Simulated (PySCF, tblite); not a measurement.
# C₆H₁₁As: infrared bands, NMR shifts, spin-spin couplings and electronic excitations in gas and solvents, part 3 of 3

tblite 0.8.0 and PySCF 2.14.0. Atoms count from 0. The steps go on from the part before.

**9. Shielding tensors: PBE0/pcSseg-1 in chloroform**

The job: settings as JSON, then the geometry in Å.

```
{"job": {"kind": "nmr", "xc": "PBE0", "basis": "pcSseg-1", "solvent": "chloroform", "pop": true}, "charge": 0, "multiplicity": 1}
C      2.724506    -0.861163    -0.115405
C      1.723367     0.018890    -0.148920
C      0.286707    -0.283351     0.144724
C     -0.647926     0.032438    -1.028646
C     -2.079965    -0.199462    -0.569523
As    -2.214333     0.552346     1.264860
C     -0.221052     0.490877     1.373821
H      3.753524    -0.566959    -0.337662
H      2.549997    -1.912040     0.139321
H      1.939688     1.065259    -0.406773
H      0.198293    -1.364147     0.358755
H     -0.513349     1.088390    -1.324776
H     -0.389799    -0.582357    -1.907496
H     -2.304714    -1.275934    -0.500842
H     -2.833387     0.254206    -1.229329
H     -2.271098     2.003365     0.785803
H      0.164736     1.521626     1.376758
H      0.101666     0.015833     2.310911
```

Method: GIAO PBE0/pcSseg-1 NMR shielding, non-relativistic, IEF-PCM chloroform.

Standard output:

```text
coarse grid: 65608 points
cycle   1  E = -2470.2327701836  dE = -1.922e-01  |g| = 7.638e-01  |ddm| = 3.869e+00
cycle   2  E = -2470.2193937092  dE =  1.338e-02  |g| = 6.603e-01  |ddm| = 8.193e-01
cycle   3  E = -2470.2819724376  dE = -6.258e-02  |g| = 1.366e-01  |ddm| = 5.681e-01
cycle   4  E = -2470.2860566656  dE = -4.084e-03  |g| = 4.179e-02  |ddm| = 1.545e-01
cycle   5  E = -2470.2864752599  dE = -4.186e-04  |g| = 8.935e-03  |ddm| = 3.774e-02
cycle   6  E = -2470.2864938785  dE = -1.862e-05  |g| = 3.275e-03  |ddm| = 9.729e-03
cycle   7  E = -2470.2864964533  dE = -2.575e-06  |g| = 6.675e-04  |ddm| = 3.128e-03
final grid: 139416 points
cycle   8  E = -2470.2865015188  dE = -1.391e-08  |g| = 9.021e-04  |ddm| = 3.020e-03
cycle   9  E = -2470.2865012997  dE =  2.191e-07  |g| = 1.344e-03  |ddm| = 2.137e-03
cycle  10  E = -2470.2865017159  dE = -4.162e-07  |g| = 1.439e-04  |ddm| = 1.161e-03
cycle  11  E = -2470.2865017213  dE = -5.393e-09  |g| = 2.254e-05  |ddm| = 1.475e-04
cycle  12  E = -2470.2865017214  dE = -7.822e-11  |g| = 2.303e-06  |ddm| = 2.002e-05
converged SCF energy = -2470.2865017214

GIAO shielding tensors (ppm)
atom      isotropic    diamagn.    paramagn.     s11        s22        s33       span
  0 C       63.226     253.922    -190.695    -49.617     84.553    154.743    204.360
  1 C       31.139     254.269    -223.130    -91.206     44.177    140.447    231.653
  2 C      131.500     246.777    -115.277    105.257    130.484    158.757     53.500
  3 C      141.673     247.260    -105.587    112.596    155.471    156.952     44.356
  4 C      159.024     247.726     -88.701    132.190    163.565    181.318     49.128
  5 As    1477.347    2874.068   -1396.721   1208.632   1583.748   1639.661    431.029
  6 C      157.858     246.916     -89.058    121.067    163.130    189.378     68.311
  7 H       25.952      27.953      -2.002     22.784     24.644     30.427      7.643
  8 H       25.803      30.926      -5.122     22.047     24.785     30.578      8.531
  9 H       25.245      31.129      -5.884     22.376     24.091     29.267      6.892
 10 H       29.238      33.532      -4.294     26.190     26.464     35.061      8.871
 11 H       29.919      31.677      -1.758     25.631     28.311     35.816     10.184
 12 H       29.269      30.670      -1.401     23.929     27.627     36.253     12.324
 13 H       29.792      29.600       0.192     24.039     27.442     37.895     13.856
 14 H       29.341      28.791       0.550     23.866     26.454     37.702     13.836
 15 H       27.840      29.351      -1.511     21.770     23.193     38.558     16.788
 16 H       29.642      30.593      -0.951     23.927     28.322     36.677     12.750
 17 H       29.689      29.996      -0.308     23.861     28.363     36.841     12.980
```

Wall time 65 s (1 thread of Arm Neoverse N1, shared host); peak memory 1.2 GiB.

This run: δ C1 154.0, C0 121.9, C2 53.7, C3 43.5, H9 6.00, H8 5.44 ppm.

**10. NMR shieldings: PBE0/pcSseg-1 in dichloromethane**

The job, as its differences from that of step 9:

```diff
@@ -1,2 +1,2 @@
-{"job": {"kind": "nmr", "xc": "PBE0", "basis": "pcSseg-1", "solvent": "chloroform", "pop": true}, "charge": 0, "multiplicity": 1}
+{"job": {"kind": "nmr", "xc": "PBE0", "basis": "pcSseg-1", "solvent": "dichloromethane", "pop": false}, "charge": 0, "multiplicity": 1}
 C      2.724506    -0.861163    -0.115405
```

Method: GIAO PBE0/pcSseg-1 NMR shielding, non-relativistic, IEF-PCM dichloromethane.

Standard output:

```text
coarse grid: 65608 points
cycle   1  E = -2470.2334876022  dE = -1.929e-01  |g| = 7.635e-01  |ddm| = 3.869e+00
cycle   2  E = -2470.2207501107  dE =  1.274e-02  |g| = 6.585e-01  |ddm| = 8.177e-01
cycle   3  E = -2470.2827829521  dE = -6.203e-02  |g| = 1.342e-01  |ddm| = 5.595e-01
cycle   4  E = -2470.2866816690  dE = -3.899e-03  |g| = 4.058e-02  |ddm| = 1.494e-01
cycle   5  E = -2470.2870776317  dE = -3.960e-04  |g| = 8.338e-03  |ddm| = 3.616e-02
cycle   6  E = -2470.2870935949  dE = -1.596e-05  |g| = 3.194e-03  |ddm| = 9.321e-03
cycle   7  E = -2470.2870960526  dE = -2.458e-06  |g| = 6.491e-04  |ddm| = 3.014e-03
final grid: 139416 points
cycle   8  E = -2470.2871010669  dE = -1.839e-08  |g| = 8.771e-04  |ddm| = 2.962e-03
cycle   9  E = -2470.2871008632  dE =  2.037e-07  |g| = 1.301e-03  |ddm| = 2.023e-03
cycle  10  E = -2470.2871012518  dE = -3.886e-07  |g| = 1.344e-04  |ddm| = 1.096e-03
cycle  11  E = -2470.2871012565  dE = -4.645e-09  |g| = 2.107e-05  |ddm| = 1.371e-04
cycle  12  E = -2470.2871012565  dE = -7.776e-11  |g| = 2.320e-06  |ddm| = 1.898e-05
converged SCF energy = -2470.2871012565

GIAO shielding tensors (ppm)
atom      isotropic    diamagn.    paramagn.     s11        s22        s33       span
  0 C       63.308     254.008    -190.700    -49.482     84.468    154.939    204.421
  1 C       30.863     254.297    -223.435    -91.635     43.532    140.691    232.327
  2 C      131.592     246.808    -115.216    105.271    130.665    158.839     53.567
  3 C      141.772     247.302    -105.530    112.617    155.576    157.123     44.506
  4 C      159.052     247.728     -88.676    132.028    163.726    181.402     49.374
  5 As    1478.461    2874.219   -1395.757   1209.858   1584.500   1641.027    431.169
  6 C      157.877     246.961     -89.083    121.011    163.199    189.423     68.412
  7 H       25.935      27.956      -2.021     22.773     24.627     30.406      7.634
  8 H       25.785      30.914      -5.129     22.043     24.759     30.554      8.511
  9 H       25.210      31.127      -5.917     22.343     24.054     29.232      6.888
 10 H       29.210      33.518      -4.308     26.150     26.441     35.040      8.890
 11 H       29.899      31.674      -1.775     25.610     28.281     35.805     10.195
 12 H       29.274      30.674      -1.400     23.928     27.630     36.264     12.336
 13 H       29.766      29.581       0.185     24.003     27.414     37.881     13.877
 14 H       29.325      28.771       0.554     23.832     26.438     37.704     13.872
 15 H       27.829      29.373      -1.543     21.756     23.165     38.568     16.812
 16 H       29.622      30.583      -0.961     23.898     28.296     36.672     12.774
 17 H       29.686      30.000      -0.314     23.849     28.364     36.845     12.996
```

Run time: 61 s. Hardware: 1 thread of Arm Neoverse N1, shared host; peak memory 1.3 GiB.

This run: δ C1 154.5, C0 122.0, C2 53.7, C3 43.5, H9 6.03, H8 5.46 ppm.

**11. Excited states and response: PBE0/def2-SVPD in chloroform**

The job, as its differences from that of step 10:

```diff
@@ -1,2 +1,2 @@
-{"job": {"kind": "nmr", "xc": "PBE0", "basis": "pcSseg-1", "solvent": "dichloromethane", "pop": false}, "charge": 0, "multiplicity": 1}
+{"job": {"kind": "uv", "xc": "PBE0", "basis": "def2-SVPD", "solvent": "chloroform", "nstates": 6, "ntriplets": 0}, "charge": 0, "multiplicity": 1}
 C      2.724506    -0.861163    -0.115405
```

With the program's defaults for keys left out, this is: TDDFT PBE0/def2-SVPD, vertical, IEF-PCM chloroform (non-equilibrium linear response), core orbitals frozen in the response.

Standard output:

```text
coarse grid: 65608 points
cycle   1  E = -2470.0857924657  dE = -1.571e-01  |g| = 3.936e-01  |ddm| = 7.239e+00
cycle   2  E = -2470.0759098835  dE =  9.883e-03  |g| = 4.404e-01  |ddm| = 1.655e+00
cycle   3  E = -2470.1244814826  dE = -4.857e-02  |g| = 5.703e-02  |ddm| = 8.819e-01
cycle   4  E = -2470.1252322258  dE = -7.507e-04  |g| = 2.521e-02  |ddm| = 1.856e-01
cycle   5  E = -2470.1253914514  dE = -1.592e-04  |g| = 7.190e-03  |ddm| = 6.111e-02
cycle   6  E = -2470.1254036912  dE = -1.224e-05  |g| = 2.694e-03  |ddm| = 1.778e-02
cycle   7  E = -2470.1254055633  dE = -1.872e-06  |g| = 2.331e-04  |ddm| = 6.048e-03
final grid: 139416 points
cycle   8  E = -2470.1254141539  dE = -1.593e-07  |g| = 3.096e-04  |ddm| = 1.896e-02
cycle   9  E = -2470.1254141271  dE =  2.685e-08  |g| = 4.599e-04  |ddm| = 2.147e-03
cycle  10  E = -2470.1254141809  dE = -5.382e-08  |g| = 5.007e-05  |ddm| = 9.498e-04
cycle  11  E = -2470.1254141816  dE = -6.930e-10  |g| = 1.450e-05  |ddm| = 1.504e-04
converged SCF energy = -2470.1254141816

Static polarisability (au): isotropic 134.123, principal 114.585 121.722 166.064

Singlet excitations
state   eV       nm        f      main configurations
  1   5.9089    209.8   0.15077   H->L 0.78, H->L+1 0.12
  2   6.0584    204.6   0.08323   H->L+1 0.84, H->L 0.09
  3   6.4782    191.4   0.08507   H->L+2 0.85, H->L 0.10
  4   6.8971    179.8   0.46671   H-1->L 0.62, H->L+3 0.11, H->L+5 0.11
  5   6.9671    178.0   0.06399   H->L+5 0.32, H-1->L+1 0.25, H-1->L 0.23
  6   7.0097    176.9   0.07669   H-1->L+1 0.50, H->L+5 0.32
```

Wall time 97 s (1 thread of Arm Neoverse N1, shared host); peak memory 1.1 GiB.

This run: HOMO -6.78 eV, LUMO 0.12 eV; lowest singlet 5.91 eV.

**12. Side by side: NMR shifts**

Shifts (ppm) of some atoms, chosen among heavy atoms and hydrogens apart, with basis size and wall time:

```tsv
run	C1	C0	C2	C4	H9	H12	As5	functions	time
PBE0/pcSseg-1	152.0	121.6	53.3	25.6	5.86	1.99	438	198	77 s
PBE/pcSseg-1	150.6	119.2	56.8	28.3	5.86	2.13	475	198	73 s
PBE0/pcSseg-1 in chloroform	154.0	121.9	53.7	26.1	6.00	1.98	437	198	65 s
PBE0/pcSseg-1 in dichloromethane	154.5	122.0	53.7	26.3	6.03	1.97	436	198	61 s
```

The continuum's effect on the ground state:

```tsv
solvent	ε	polarisation energy (Eh)	μ (D)
chloroform	4.71	-0.0031	1.27
dichloromethane	8.93	-0.0038	1.32
```

**13. Run by run: electronic excitations**

Excitations and ground-state properties, with basis size and wall time:

```tsv
run	lowest singlet (eV)	brightest (eV)	f	gap (eV)	α (Å³)	μ (D)	functions	time
PBE0/def2-SVPD	5.91	7.07	0.182	6.86	15.38	1.02	246	5.7 min
PBE0/def2-SVPD in chloroform	5.91	6.90	0.467	6.91	19.88	1.30	246	97 s
```

**14. Summary of results**

This closing draws on all 3 parts.

| quantity | value |
| --- | --- |
| strongest single infrared mode (GFN2-xTB) | 1849 cm⁻¹, 802 km/mol |
| zero-point energy (GFN2-xTB) | 93.4 kcal/mol |
| point group | C1 |
| rotational constants (main isotopes) | 4.46, 0.94, 0.82 GHz |
| 13C shifts against TMS (PBE0/pcSseg-1) | 152.0, 121.6, 53.3, 43.2, 26.7, 25.6 ppm |
| 1H shifts against TMS (PBE0/pcSseg-1) | 5.86, 5.38, 5.23, 3.41, 1.99, 1.91, 1.84, 1.54, 1.53, 1.35, 1.27 ppm |
| 75As shifts against AsH3 (PBE0/pcSseg-1) | 438 ppm |
| surface potential, least and greatest | -0.82 V and 0.72 V |
| largest coupling of the table (B3LYP/pcSseg-1+pcJ-1) | 1J(C,H) C0–H7, 168.6 Hz |
| lowest singlet (PBE0/def2-SVPD) | 5.91 eV (210 nm), f = 0.090 |
| brightest single state of those computed | state 7, 7.07 eV, f = 0.182 |
| lowest triplet | 4.31 eV |
| vertical ionisation energy (ΔSCF) | 8.60 eV |
| range of the shift of C1 (PBE0/pcSseg-1 runs) | 152.0 to 154.5 ppm |
| range of the lowest singlet | 5.91 to 5.91 eV |

All 48 modes are real, so the xTB geometry is a minimum. The strongest single mode, at 1849 cm⁻¹, moves mainly H15. Unscaled tight-binding wavenumbers are off by several per cent, some by more. Its intensities can rank the bands wrongly. C1 (alkene CH) lies farthest downfield among carbon, at 152.0 ppm; an sp2 carbon of a C=C bond. At PBE0/pcSseg-1: The widest tensor belongs to As5: span 432 ppm, with a paramagnetic part of -1401 ppm. Of the pairs tabulated at B3LYP/pcSseg-1+pcJ-1, C0–H7 couples most strongly (168.6 Hz; Fermi contact 167.5 Hz). Couplings across rotatable bonds belong to this one conformer; where others are populated, the observed values are averages. The first singlet state (HOMO→LUMO 0.70, HOMO→LUMO+1 0.22) lies at 5.91 eV and is bright; of the 10 states computed, the strongest absorption comes from state 7 at 7.07 eV (the last state computed is bright too, and its partners may lie past the list). The lowest triplet lies 1.60 eV below the lowest singlet (triplets in Tamm-Dancoff, singlets in full TDDFT). The orbital energy would give 6.80 eV for ionisation, ΔSCF gives 8.60 eV. At one level, PBE0/pcSseg-1: In ppm, C1 moves most: its shift spreads over 2.5 ppm, from 152.0 (PBE0/pcSseg-1) to 154.5 (PBE0/pcSseg-1 in dichloromethane). Part of that comes from the computed reference. Spin-orbit coupling is left out, which matters for shieldings and couplings at and beside the heavy atoms.
